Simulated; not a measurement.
**C2H6S2Si: geometry optimisation in Python**

What geometry does C2H6S2Si take? A script is to give a geometry optimisation; the system is C2H6S2Si. SMILES: C1[SiH2]SCS1.

Computed with an electronic-structure code through its Python package. Level of theory: PBE/def2-SVP.

### Step 1. The system

Bond lengths: C1–Si2 1.796 Å, Si2–S3 2.125 Å, S3–C4 1.796 Å, C1–S5 1.824 Å, C4–S5 1.893 Å, C1–H6 1.143 Å, C1–H7 1.133 Å, Si2–H8 1.444 Å, Si2–H9 1.531 Å, C4–H10 1.055 Å, C4–H11 1.049 Å. Angles (14 of 20 angles, heavy atoms first): C1–Si2–S3 100.3°, Si2–C1–S5 110.6°, Si2–S3–C4 100.5°, S3–C4–S5 107.6°, C1–S5–C4 96.6°, C1–Si2–H8 113.9°, C1–Si2–H9 113.2°, S3–Si2–H8 108.2°, S3–Si2–H9 110.6°, Si2–C1–H6 113.5°, Si2–C1–H7 112.8°, S5–C1–H6 108.5°, S5–C1–H7 107.9°, S3–C4–H10 111.3°.

The script holds or builds the structure itself.

### Step 2. The code

Input file opt.py:

```python
import itertools

import dft
from ase.data import atomic_numbers, covalent_radii
import numpy as np

BASIS = "def2-SVP"
XC = "PBE"

GEOMETRY = """
C    -1.05500    0.59820   -0.04640
Si   -0.33100   -0.26450    1.35270
S     1.40550   -1.07970    0.43820
C     1.27880   -0.35970   -1.20260
S    -0.56130   -0.19300   -1.61450
H    -2.19590    0.64880   -0.01040
H    -0.74920    1.68850   -0.09600
H    -1.13580   -1.35780    1.84500
H     0.05440    0.66960    2.50330
H     1.69000    0.61170   -1.22700
H     1.66480   -1.01920   -1.92160
"""

mol = dft.Crystal.molecule()
for line in GEOMETRY.strip().splitlines():
    symbol, *xyz = line.split()
    mol = mol.atom(symbol, [float(v) for v in xyz])

job = (
    mol.calculation()
    .basis(gaussian=BASIS)
    .functional(XC)
    .accuracy("medium")
)
symbols = [site.symbol for site in mol.cartesian_sites]
start = np.array([site.position_ang for site in mol.cartesian_sites], dtype=float)
def progress(event):
    if event["event"] == "relax_step":
        row = event["data"]
        print(f"step {row['step']:3d}  E = {row['lagrangian_ev']:.6f} eV  largest force component {row['allowed_force_max_ev_ang']:.4f} eV/A")


report = job.relax(force_tolerance=0.01).session().plan().execute(on_event=progress).report
end = np.array(report["positions_ang"])

print(f"E = {report['free_energy_ev']:.6f} eV = {report['free_energy_ev'] / 27.211386246:.7f} Ha")
print("converged:", report["converged"], " doubts:", report["published_state_doubts"] or "none")

radius = [covalent_radii[atomic_numbers[s]] for s in symbols]
span = lambda where, i, j: np.linalg.norm(where[i] - where[j])
bonded = [(i, j) for i, j in itertools.combinations(range(len(symbols)), 2) if min(span(start, i, j), span(end, i, j)) < 1.2 * (radius[i] + radius[j])]
print("pair        before    after (A)")
for i, j in bonded:
    print(f"{symbols[i]}{i}-{symbols[j]}{j}".ljust(10), f"{span(start, i, j):8.4f} {span(end, i, j):8.4f}")
for first, second in list(itertools.combinations(bonded, 2)):
    shared = set(first) & set(second)
    if shared and symbols[(j := shared.pop())] != "H":
        i, k = sorted((set(first) | set(second)) - {j})
        u, v = end[i] - end[j], end[k] - end[j]
        angle = np.degrees(np.arccos(np.clip(u @ v / np.linalg.norm(u) / np.linalg.norm(v), -1, 1)))
        print(f"final angle {symbols[i]}{i}-{symbols[j]}{j}-{symbols[k]}{k}: {angle:.2f} deg")

charges = report["charge_distribution"]
print("dipole moment", round(4.803205 * float(np.linalg.norm(charges["dipole_moment_e_ang"])), 3), "D")
print("Mulliken:", [(s, round(q, 3)) for s, q in zip(symbols, charges["mulliken_charges_e"])])
```

### Step 3. The input behind the calls

The engine receives this input:

```yaml
crystal:
  periodic: [false, false, false]
  atoms:
    - { symbol: C, position_ang: [-1.055, 0.5982, -0.0464] }
    - { symbol: Si, position_ang: [-0.331, -0.2645, 1.3527] }
    - { symbol: S, position_ang: [1.4055, -1.0797, 0.4382] }
    - { symbol: C, position_ang: [1.2788, -0.3597, -1.2026] }
    - { symbol: S, position_ang: [-0.5613, -0.193, -1.6145] }
    - { symbol: H, position_ang: [-2.1959, 0.6488, -0.0104] }
    - { symbol: H, position_ang: [-0.7492, 1.6885, -0.096] }
    - { symbol: H, position_ang: [-1.1358, -1.3578, 1.845] }
    - { symbol: H, position_ang: [0.0544, 0.6696, 2.5033] }
    - { symbol: H, position_ang: [1.69, 0.6117, -1.227] }
    - { symbol: H, position_ang: [1.6648, -1.0192, -1.9216] }
accuracy: medium
basis:
  gaussian:
    orbitals: def2-SVP
hamiltonian:
  xc: pbe
relax:
  f_tol: 0.01
```

### Step 4. The run

The run is started by

```sh
$ python opt.py
```

Output:

```text
step   1  E = -31693.104436 eV  largest force component 3.2521 eV/A
step   2  E = -31693.430150 eV  largest force component 1.2770 eV/A
step   3  E = -31693.555956 eV  largest force component 0.5237 eV/A
step   4  E = -31693.575640 eV  largest force component 0.1536 eV/A
step   5  E = -31693.577743 eV  largest force component 0.0708 eV/A
step   6  E = -31693.578373 eV  largest force component 0.0203 eV/A
step   7  E = -31693.578535 eV  largest force component 0.0084 eV/A
step   8  E = -31693.578599 eV  largest force component 0.0103 eV/A
step   9  E = -31693.578627 eV  largest force component 0.0056 eV/A
E = -31693.578661 eV = -1164.7175331 Ha
converged: True  doubts: none
pair        before    after (A)
C0-Si1       1.7961   1.9111
C0-S4        1.8245   1.8260
C0-H5        1.1426   1.1094
C0-H6        1.1335   1.1113
Si1-S2       2.1252   2.1667
Si1-H7       1.4441   1.5041
Si1-H8       1.5313   1.5060
S2-C3        1.7963   1.8623
C3-S4        1.8930   1.8178
C3-H9        1.0551   1.1092
C3-H10       1.0492   1.1082
final angle Si1-C0-S4: 107.01 deg
final angle Si1-C0-H5: 111.16 deg
final angle Si1-C0-H6: 111.66 deg
final angle C0-Si1-S2: 101.43 deg
final angle C0-Si1-H7: 111.33 deg
final angle C0-Si1-H8: 111.80 deg
final angle S4-C0-H5: 107.14 deg
final angle S4-C0-H6: 111.65 deg
final angle C0-S4-C3: 96.72 deg
final angle H5-C0-H6: 108.15 deg
final angle S2-Si1-H7: 112.09 deg
final angle S2-Si1-H8: 111.81 deg
final angle Si1-S2-C3: 95.40 deg
final angle H7-Si1-H8: 108.32 deg
final angle S2-C3-S4: 114.44 deg
final angle S2-C3-H9: 108.36 deg
final angle S2-C3-H10: 107.32 deg
final angle S4-C3-H9: 110.80 deg
final angle S4-C3-H10: 106.90 deg
final angle H9-C3-H10: 108.83 deg
dipole moment 1.48 D
Mulliken: [('C', -0.323), ('Si', 0.412), ('S', -0.214), ('C', -0.172), ('S', -0.034), ('H', 0.102), ('H', 0.1), ('H', -0.041), ('H', -0.047), ('H', 0.109), ('H', 0.109)]
```

Wall time 39 s (1 thread of Arm Neoverse V2, shared host); peak memory 0.23 GiB.

Lines on the test bed's own set-up are left out of the output.

### Step 5. What the engine kept of the run

The report of the run holds:

```
             item         value
SCF cycles in all            96
         orbitals           112
total energy (eV)  -31693.57866
```

### Step 6. Path of the relaxation

The steps of the relaxation:

```
step  E - E(step 1) (eV)  largest force component (eV/Å)
   1              0.0000                          3.2521
   2             -0.3257                          1.2770
   3             -0.4515                          0.5237
   4             -0.4712                          0.1536
   5             -0.4733                          0.0708
   6             -0.4739                          0.0203
   7             -0.4741                          0.0084
   8             -0.4742                          0.0103
   9             -0.4742                          0.0056
```

Step 1 is the start.

Before: Bond lengths: C1–Si2 1.796 Å, Si2–S3 2.125 Å, S3–C4 1.796 Å, C1–S5 1.824 Å, C4–S5 1.893 Å, C1–H6 1.143 Å, C1–H7 1.133 Å, Si2–H8 1.444 Å, Si2–H9 1.531 Å, C4–H10 1.055 Å, C4–H11 1.049 Å. Angles (14 of 20 angles, heavy atoms first): C1–Si2–S3 100.3°, Si2–C1–S5 110.6°, Si2–S3–C4 100.5°, S3–C4–S5 107.6°, C1–S5–C4 96.6°, C1–Si2–H8 113.9°, C1–Si2–H9 113.2°, S3–Si2–H8 108.2°, S3–Si2–H9 110.6°, Si2–C1–H6 113.5°, Si2–C1–H7 112.8°, S5–C1–H6 108.5°, S5–C1–H7 107.9°, S3–C4–H10 111.3°.

After: Bond lengths: C1–Si2 1.911 Å, Si2–S3 2.167 Å, S3–C4 1.862 Å, C1–S5 1.826 Å, C4–S5 1.818 Å, C1–H6 1.109 Å, C1–H7 1.111 Å, Si2–H8 1.504 Å, Si2–H9 1.506 Å, C4–H10 1.109 Å, C4–H11 1.108 Å. Angles (14 of 20 angles, heavy atoms first): C1–Si2–S3 101.4°, Si2–C1–S5 107.0°, Si2–S3–C4 95.4°, S3–C4–S5 114.4°, C1–S5–C4 96.7°, C1–Si2–H8 111.3°, C1–Si2–H9 111.8°, S3–Si2–H8 112.1°, S3–Si2–H9 111.8°, Si2–C1–H6 111.2°, Si2–C1–H7 111.7°, S5–C1–H6 107.1°, S5–C1–H7 111.7°, S3–C4–H10 108.4°.

### Step 7. Summary of results

| quantity | value |
| --- | --- |
| total energy | -31693.5787 eV |
| dipole moment | 1.48 D |
| moves of the relaxation | 8 |
| energy gained | 0.474 eV |
| last largest force component | 0.0056 eV/Å |

What this shows: After 8 moves the largest shift is 0.165 Å, of atom 3 (S). The end point is the stationary point reached from this start; no frequency run checks that it is a minimum, and the basis set is modest.
